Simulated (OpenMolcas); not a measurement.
# Ho³⁺ with 8 ligands (fluoride): CASSCF levels and susceptibility

Aim: the ligand-field states of Ho³⁺ in this surrounding, its lowest levels with spin-orbit coupling and its magnetic susceptibility.

The numbers are computed with OpenMolcas 26.06 (state-averaged CASSCF, spin-orbit coupling by RASSI with atomic mean-field integrals), except any that are marked as measured or tabulated.

**1. What is computed**

| Quantity | Value |
| --- | --- |
| Species | Ho³⁺ (holmium, Z = 67, 64 electrons) |
| Basis | ANO-RCC-VDZP [7s6p4d2f1g], 180 functions with the ligands |
| Scalar Hamiltonian | DKH2, point nucleus |
| Inactive shells | 1s 2s 2p 3s 3p 3d 4s 4p 4d 5s 5p of the metal, and all ligand shells |
| Active space | 10 electrons in 7 orbitals (4f) |
| Some configurations of this space | 4f10 |
| Orbitals | optimised for the highest spin of each parity, averaged over all roots |

Outer shells as boxes (Hund's rule):

4f10
```
4f [↑↓][↑↓][↑↓][↑ ][↑ ][↑ ][↑ ]
```

A charge of +0.625 e stands 2.4 Å behind each ligand. Ligand basis ANO-RCC-VDZP. The distances are assumed, not relaxed.

```xyz
9

Ho    0.0000    0.0000    0.0000
F     1.7385    0.7201    1.3741
F    -0.7201    1.7385    1.3741
F    -1.7385   -0.7201    1.3741
F     0.7201   -1.7385    1.3741
F     1.7385   -0.7201   -1.3741
F     0.7201    1.7385   -1.3741
F    -1.7385    0.7201   -1.3741
F    -0.7201   -1.7385   -1.3741
```

The work runs as a chain of OpenMolcas steps in one folder; each step below is one input file. Labels, J, g values, rates, χT and fits are worked out afterwards by a script from the matrices that RASSI stores.

**2. Basis and integrals**

Input file a.inp:

```
&GATEWAY
Coord
9

Ho 0.0 0.0 0.0
F 1.738469 0.720098 1.374076
F -0.720098 1.738469 1.374076
F -1.738469 -0.720098 1.374076
F 0.720098 -1.738469 1.374076
F 1.738469 -0.720098 -1.374076
F 0.720098 1.738469 -1.374076
F -1.738469 0.720098 -1.374076
F -0.720098 -1.738469 -1.374076
Basis=Ho.ANO-RCC-VDZP,F.ANO-RCC-VDZP
Group=NoSym
NoMove
AngMom=0.0 0.0 0.0
AMFI
RICD
XField
8 Angstrom 0
3.529167 1.461830 2.789433 0.625000
-1.461830 3.529167 2.789433 0.625000
-3.529167 -1.461830 2.789433 0.625000
1.461830 -3.529167 2.789433 0.625000
3.529167 -1.461830 -2.789433 0.625000
1.461830 3.529167 -2.789433 0.625000
-3.529167 1.461830 -2.789433 0.625000
-1.461830 -3.529167 -2.789433 0.625000
&SEWARD
```

Command:

```console
$ OMP_NUM_THREADS=1 MOLCAS_MEM=2457 MOLCAS_PROJECT=a pymolcas a.inp > a.log
```

The program printed:

```text
Basis set label: HO.ANO-RCC...7S6P4D2F1G.

      Electronic valence basis set:
      ------------------
      Associated Effective Charge  67.000000 au
      Associated Actual Charge     67.000000 au
      Nuclear Model: Point charge

      Shell  nPrim  nBasis  Cartesian Spherical Contaminant
         s      25       7        X
         p      22       6        X
         d      15       4                 X
         f      11       2                 X
         g       4       1                 X
                  Relativistic Douglas-Kroll-Hess integrals:
                    - DKH order of Hamiltonian: 2
                    - DKH order of Properties : 0
                  Atomic mean-field integrals
```

**3. Reference wave functions, quintets, 35 roots**

Input file a.inp:

```
&RASSCF
FileOrb=start.orb
Symmetry=1
Spin=5
nActEl=10 0 0
Inactive=67
Ras2=7
CIRoot=35 35 1
SDav=35
CIMx=300
Iter=150 100
PrWF=0.3
OrbListing=Nothing
MaxOrb=0
LevShft=1.0
>>> COPY $Project.JobIph JOB001
```

start.orb holds start orbitals that the driver prepared beforehand, or those of the step before.

The program printed, cut to the lines that bear on the results:

```text
[...]
      Number of active orbitals                  7
[...]
      Spin quantum number                      2.0
[...]
      Active orbitals                            7
[...]
      Number of CSFs                            35
      Number of root(s) required                35
[...]
      Convergence after 17 iterations
[...]
      Natural orbitals and occupation numbers for root  1
      sym 1:   1.000002   1.218269   1.912241   1.087759   1.781729   1.218271   1.781730
      Natural orbitals and occupation numbers for root  2
      sym 1:   1.912241   1.218269   1.000002   1.087759   1.781730   1.218271   1.781729
      Natural orbitals and occupation numbers for root  3
      sym 1:   1.500000   1.270076   1.500000   1.459847   1.500000   1.270076   1.500000
::    RASSCF root number  1 Total energy: -13403.55566083
::    RASSCF root number  2 Total energy: -13403.55566083
::    RASSCF root number  3 Total energy: -13403.55557062
[...]
::    RASSCF root number 27 Total energy: -13403.42808664
::    RASSCF root number 28 Total energy: -13403.42808664
::    RASSCF root number 29 Total energy: -13403.42728372
::    RASSCF root number 30 Total energy: -13403.42728372
```

**4. CASSCF: triplets, 162 roots**

Input file a.inp:

```
&RASSCF
FileOrb=start.orb
Symmetry=1
Spin=3
nActEl=10 0 0
Inactive=67
Ras2=7
CIRoot=162 162 1
SDav=210
CIMx=300
Iter=150 100
PrWF=0.3
OrbListing=Nothing
MaxOrb=0
CIOnly
LevShft=1.0
>>> COPY $Project.JobIph JOB002
```

The program printed, cut to the lines that bear on the results:

```text
[...]
      Number of active orbitals                  7
[...]
      Spin quantum number                      1.0
[...]
      Active orbitals                            7
[...]
      Number of CSFs                           210
      Number of root(s) required               162
[...]
      Natural orbitals and occupation numbers for root  1
      sym 1:   1.432164   1.418747   1.448962   1.400255   1.448962   1.418747   1.432164
      Natural orbitals and occupation numbers for root  2
      sym 1:   1.432176   1.418735   1.448986   1.400206   1.448986   1.418735   1.432176
      Natural orbitals and occupation numbers for root  3
      sym 1:   1.420053   1.426773   1.445045   1.430382   1.426710   1.427801   1.423237
::    RASSCF root number  1 Total energy: -13403.45910962
::    RASSCF root number  2 Total energy: -13403.45910484
::    RASSCF root number  3 Total energy: -13403.45909072
[...]
::    RASSCF root number 27 Total energy: -13403.42224570
::    RASSCF root number 28 Total energy: -13403.42224570
::    RASSCF root number 29 Total energy: -13403.42219067
::    RASSCF root number 30 Total energy: -13403.42219067
```

CIOnly: the orbitals of an earlier block are kept, and only the CI is solved.

**5. Reference wave functions, singlets, 162 roots**

Input file a.inp:

```
&RASSCF
FileOrb=start.orb
Symmetry=1
Spin=1
nActEl=10 0 0
Inactive=67
Ras2=7
CIRoot=162 162 1
SDav=196
CIMx=300
Iter=150 100
PrWF=0.3
OrbListing=Nothing
MaxOrb=0
CIOnly
LevShft=1.0
>>> COPY $Project.JobIph JOB003
```

Command:

```console
$ OMP_NUM_THREADS=1 MOLCAS_MEM=2457 MOLCAS_PROJECT=a pymolcas a.inp > a.log
```

The program printed, cut to the lines that bear on the results:

```text
[...]
      Number of active orbitals                  7
[...]
      Spin quantum number                      0.0
[...]
      Active orbitals                            7
[...]
      Number of CSFs                           196
      Number of root(s) required               162
[...]
      Natural orbitals and occupation numbers for root  1
      sym 1:   1.578513   1.311410   1.578512   1.042879   1.588638   1.311410   1.588639
      Natural orbitals and occupation numbers for root  2
      sym 1:   1.522480   1.343037   1.599906   1.112843   1.270717   1.365890   1.785126
      Natural orbitals and occupation numbers for root  3
      sym 1:   1.785126   1.343037   1.599906   1.112843   1.522481   1.365890   1.270717
::    RASSCF root number  1 Total energy: -13403.40063605
::    RASSCF root number  2 Total energy: -13403.40055139
::    RASSCF root number  3 Total energy: -13403.40055139
[...]
::    RASSCF root number 27 Total energy: -13403.36883961
::    RASSCF root number 28 Total energy: -13403.36883961
::    RASSCF root number 29 Total energy: -13403.36880431
::    RASSCF root number 30 Total energy: -13403.36879365
```

CIOnly: the orbitals of an earlier block are kept, and only the CI is solved.

**6. State interaction with spin-orbit coupling**

Input file a.inp:

```
&RASSI
NrOfJobIphs=3 30 106 31
1 2 3 4 5 6 7 8 9 10 11 12 13 14 15 16 17 18 19 20 21 22 23 24 25 26 27
28 29 30
1 2 3 4 5 6 7 8 9 10 11 12 13 14 15 16 17 18 19 20 21 22 23 24 25 26 27
28 29 30 31 32 33 34 35 36 37 38 39 40 41 42 43 44 45 46 47 48 49 50 51
52 53 54 55 56 57 58 59 60 61 62 63 64 65 66 67 68 69 70 71 72 73 74 75
76 77 78 79 80 81 82 83 84 85 86 87 88 89 90 91 92 93 94 95 96 97 98 99
100 101 102 103 104 105 106
1 2 3 4 5 6 7 8 9 10 11 12 13 14 15 16 17 18 19 20 21 22 23 24 25 26 27
28 29 30 31
IphNames
JOB001
JOB002
JOB003
EJob
SpinOrbit
DIPRint=1.0
SOCoupling=1000.0
Subsets=2
Property=9
'ANGMOM' 1 'ANGMOM' 2 'ANGMOM' 3 'MLTPL  1' 1 'MLTPL  1' 2 'MLTPL  1' 3
'AMFI' 1 'AMFI' 2 'AMFI' 3
SOProperty=3
'ANGMOM' 1 'ANGMOM' 2 'ANGMOM' 3
```

The program printed:

```text
SPIN-FREE ENERGIES:
  (Shifted by EMIN (a.u.) =     -13403.5556608304)

 SF State       Relative EMIN(au)   Rel lowest level(eV)    D:o, cm**(-1)

     1             0.0000000000        0.0000000000              0.0000
     2             0.0000000000        0.0000000000              0.0000
     3             0.0000902074        0.0024546685             19.7982
     4             0.0000924860        0.0025166727             20.2983
     5             0.0004261233        0.0115954070             93.5233
     6             0.0004261245        0.0115954391             93.5235
     7             0.0006535888        0.0177850567            143.4462
     8             0.0006535888        0.0177850567            143.4462
     9             0.0006840465        0.0186138535            150.1309
    10             0.0006840465        0.0186138535            150.1309
    11             0.0009500481        0.0258521263            208.5115
    12             0.0009500481        0.0258521263            208.5115
    13             0.0011748459        0.0319691860            257.8489
    14             0.0807846357        2.1982619247          17730.1781
    15             0.0807846373        2.1982619691          17730.1785
    16             0.0812148157        2.2099677201          17824.5917
    17             0.0813249099        2.2129635352          17848.7546
    18             0.0813322084        2.2131621382          17850.3565
    19             0.0813322084        2.2131621382          17850.3565
    20             0.0814952102        2.2175976427          17886.1312
    21             0.0814952102        2.2175976427          17886.1312
    31             0.0965512204        2.6272925503          21190.5435
    32             0.0965559998        2.6274226054          21191.5925
    33             0.0965701187        2.6278068005          21194.6912
    34             0.0965701187        2.6278068005          21194.6912
    35             0.0965837769        2.6281784584          21197.6888
    36             0.0965837769        2.6281784584          21197.6888
    37             0.0966405391        2.6297230369          21210.1467
    38             0.0966405391        2.6297230369          21210.1467
    39             0.0966478872        2.6299229891          21211.7594
    40             0.0966478872        2.6299229891          21211.7594
    41             0.0966975469        2.6312742971          21222.6585
    42             0.0966975469        2.6312742971          21222.6585
    43             0.0967160887        2.6317788445          21226.7279
    44             0.0967160887        2.6317788445          21226.7279
    45             0.0967195208        2.6318722385          21227.4812
    46             0.1230911450        3.3494806891          27015.3837
    47             0.1230911450        3.3494806891          27015.3837
    48             0.1231883935        3.3521269564          27036.7273
    49             0.1231954571        3.3523191662          27038.2775
Eigenvalues of complex Hamiltonian:
   -----------------------------------
  (Shifted by EMIN (a.u.) =     -13403.5556608304)

 SO State       Relative EMIN(au)   Rel lowest level(eV)    D:o, cm**(-1)

     1            -0.0365285669        0.0000000000              0.0000
     2            -0.0365285669        0.0000000000              0.0000
     3            -0.0365082086        0.0005539771              4.4681
     4            -0.0365073124        0.0005783647              4.6648
     5            -0.0363288986        0.0054332510             43.8221
     6            -0.0363288986        0.0054332511             43.8221
     7            -0.0363042599        0.0061037038             49.2297
     8            -0.0363042599        0.0061037037             49.2297
     9            -0.0360288534        0.0135978976            109.6744
    10            -0.0360288534        0.0135978976            109.6744
    11            -0.0360255802        0.0136869659            110.3928
    12            -0.0360255796        0.0136869821            110.3930
    13            -0.0360082631        0.0141581875            114.1935
    14            -0.0360082630        0.0141581908            114.1935
    15            -0.0357939504        0.0199899337            161.2297
    16            -0.0357939504        0.0199899338            161.2297
    17            -0.0357047020        0.0224185051            180.8174
    18            -0.0128458600        0.6444392856           5197.7534
    19            -0.0128458600        0.6444392856           5197.7534
    20            -0.0128238224        0.6450389574           5202.5901
    21            -0.0128232522        0.6450544730           5202.7152
    22            -0.0127300125        0.6475916562           5223.1790
    23            -0.0127300125        0.6475916564           5223.1790
    24            -0.0127220964        0.6478070631           5224.9163
    25            -0.0127220964        0.6478070629           5224.9163
    26            -0.0125933091        0.6513115447           5253.1819
    27            -0.0125933090        0.6513115479           5253.1819
    28            -0.0125116932        0.6535324265           5271.0945
    29            -0.0125116932        0.6535324265           5271.0945
    30            -0.0124861420        0.6542277095           5276.7023
    31            -0.0124861420        0.6542277094           5276.7023
    32            -0.0124442167        0.6553685556           5285.9039
    33             0.0042299167        1.1090948398           8945.4532
    34             0.0042299167        1.1090948398           8945.4532
    35             0.0042573383        1.1098410192           8951.4715
    36             0.0042587843        1.1098803679           8951.7889
    37             0.0043672216        1.1128310963           8975.5881
    38             0.0043672216        1.1128310963           8975.5881
    39             0.0044438876        1.1149172844           8992.4143
    40             0.0044438880        1.1149172956           8992.4144
    41             0.0044858355        1.1160587437           9001.6208
Weights of the five most important spin-orbit-free states for each spin-orbit state.

 SO State  Total energy (au)           Spin-free states, spin, and weights
 -------------------------------------------------------------------------------------------------------
    1        -0.036529       3 2.0  0.2227    4 2.0  0.2220    2 2.0  0.1877    1 2.0  0.1877    8 2.0  0.1159
    2        -0.036529       3 2.0  0.2227    4 2.0  0.2220    1 2.0  0.1877    2 2.0  0.1877    7 2.0  0.1159
    3        -0.036508       1 2.0  0.2300    2 2.0  0.2300    3 2.0  0.2067    5 2.0  0.1261    6 2.0  0.1261
    4        -0.036507       1 2.0  0.2296    2 2.0  0.2296    4 2.0  0.2067    6 2.0  0.1260    5 2.0  0.1260
    5        -0.036329       3 2.0  0.2647    4 2.0  0.2645    8 2.0  0.1843    7 2.0  0.1843   10 2.0  0.0451
    6        -0.036329       3 2.0  0.2647    4 2.0  0.2645    7 2.0  0.1843    8 2.0  0.1843    9 2.0  0.0451
    7        -0.036304       2 2.0  0.2920    5 2.0  0.2125    6 2.0  0.2125   11 2.0  0.0817   12 2.0  0.0817
    8        -0.036304       1 2.0  0.2920    5 2.0  0.2125    6 2.0  0.2125   12 2.0  0.0817   11 2.0  0.0817
    9        -0.036029       7 2.0  0.3539    8 2.0  0.3539    9 2.0  0.1175   10 2.0  0.1175   39 1.0  0.0143
   10        -0.036029       8 2.0  0.3539    7 2.0  0.3539    9 2.0  0.1175   10 2.0  0.1175   39 1.0  0.0143
   11        -0.036026       5 2.0  0.3562   12 2.0  0.1825   11 2.0  0.1825   13 2.0  0.1037    2 2.0  0.0547
   12        -0.036026       6 2.0  0.3562   11 2.0  0.1825   12 2.0  0.1825   13 2.0  0.1037    2 2.0  0.0547
```

Time for these steps: 3.2 min (1 thread of Arm Neoverse V2, shared host).

States without spin-orbit coupling:

```
  state  degeneracy  E (cm-1)  free-ion L (%)
quintet           2         0         I (100)
quintet           1        20         I (100)
quintet           1        20         I (100)
quintet           2        94         I (100)
quintet           2       143         I (100)
quintet           2       150         I (100)
quintet           2       209         I (100)
quintet           1       258         I (100)
quintet           2     17730         F (100)
quintet           1     17825         S (100)
quintet           1     17849         F (100)
quintet           2     17850         F (100)
quintet           2     17886         F (100)
triplet           1     21191         K (100)
triplet           1     21192         K (100)
triplet           2     21195         K (100)
triplet           2     21198         K (100)
triplet           2     21210         K (100)
triplet           2     21212         K (100)
triplet           2     21223         K (100)
triplet           2     21227         K (100)
triplet           1     21227         K (100)
triplet           2     27015         H (100)
triplet           1     27037         H (100)
```

With spin-orbit coupling:

| E (cm-1) | Degeneracy | 2S+1 | J | abs mJ (%) | g |
| --- | --- | --- | --- | --- | --- |
| 0.0 | 2 | 5 | 8.02 | 5 (100) | 0.00 0.00 12.43 |
| 4.5 | 1 | 5 | 8.02 | 4 (100) |  |
| 4.7 | 1 | 5 | 8.02 | 4 (100) |  |
| 43.8 | 2 | 5 | 8.01 | 6 (100) | 0.00 0.00 14.92 |
| 49.2 | 2 | 5 | 8.01 | 3 (100) | 0.00 0.00 7.41 |
| 109.7 | 2 | 5 | 8.01 | 7 (100) | 0.00 0.00 17.37 |
| 110.4 | 2 | 5 | 8.01 | 2 (100) | 0.00 0.00 4.92 |
| 114.2 | 2 | 5 | 8.01 | 8 (100) | 0.00 0.00 19.86 |
| 161.2 | 2 | 5 | 8.01 | 1 (100) | 0.00 0.00 2.45 |
| 180.8 | 1 | 5 | 8.01 | 0 (100) |  |
| 5198 | 2 | 5 | 7.01 | 5 (100) | 0.00 0.00 11.76 |
| 5203 | 1 | 5 | 7.01 | 4 (100) |  |
| 5203 | 1 | 5 | 7.01 | 4 (100) |  |
| 5223 | 2 | 5 | 7.01 | 6 (100) | 0.00 0.00 14.06 |
| 5225 | 2 | 5 | 7.01 | 3 (100) | 0.00 0.00 7.03 |
| 5253 | 2 | 5 | 7.01 | 2 (100) | 0.00 0.00 4.65 |
| 5271 | 2 | 5 | 7.01 | 7 (100) | 0.00 0.00 16.41 |
| 5277 | 2 | 5 | 7.01 | 1 (100) | 0.00 0.00 2.31 |
| 5286 | 1 | 5 | 7.01 | 0 (100) |  |
| 8945 | 2 | 5 | 6.01 | 5 (100) | 0.00 0.00 10.68 |
| 8951 | 1 | 5 | 6.01 | 4 (100) |  |
| 8952 | 1 | 5 | 6.01 | 4 (100) |  |
| 8976 | 2 | 5 | 6.01 | 3 (100) | 0.00 0.00 6.44 |
| 8992 | 2 | 5 | 6.01 | 2 (100) | 0.00 0.00 4.25 |

The table of states holds 24 of 99 computed; the rest, higher up, is left out. Principal g values are given for doublets only; a zero marks a field direction without first-order Zeeman splitting.

Powder χT (cm³ K/mol): 7.86 at 2 K, 9.56 at 5 K, 10.53 at 10 K, 11.74 at 20 K, 13.10 at 50 K, 13.62 at 100 K, 13.76 at 150 K, 13.81 at 200 K, 13.84 at 250 K, 13.85 at 300 K.

The orbitals of the open shell are 100 to 100 % metal; the Mulliken charge of the metal is +2.56 e.

Stevens parameters of the J = 8 multiplet, 181 cm⁻¹ wide (cm⁻¹): B20 = -8.819e-02, B40 = 3.594e-03, B60 = -2.367e-05.

**7. Outcome**

```
                                            quantity                                value
                                              method                               CASSCF
                              spin-free ground state  quintet, 2-fold in its orbital part
first state of the same spin within the active space                 quintet at 19.8 cm⁻¹
                                        lowest level        2-fold, g = 0.00, 0.00, 12.43
                                          next level                             4.5 cm⁻¹
                                         χT at 300 K                      13.85 cm³ K/mol
                           effective moment at 300 K                             10.53 μB
```

The spin-free ground state (quintet) comes to 100 % from free-ion I terms and keeps the highest spin of the shell. The triplets, singlets rest on orbitals optimised for another spin in at least one step, which raises them against the optimised states. Not all states of the active space went into the spin-orbit step. High states of lower spin are left out of the spin-orbit mixing, and CASSCF puts spin-flip levels too high. 
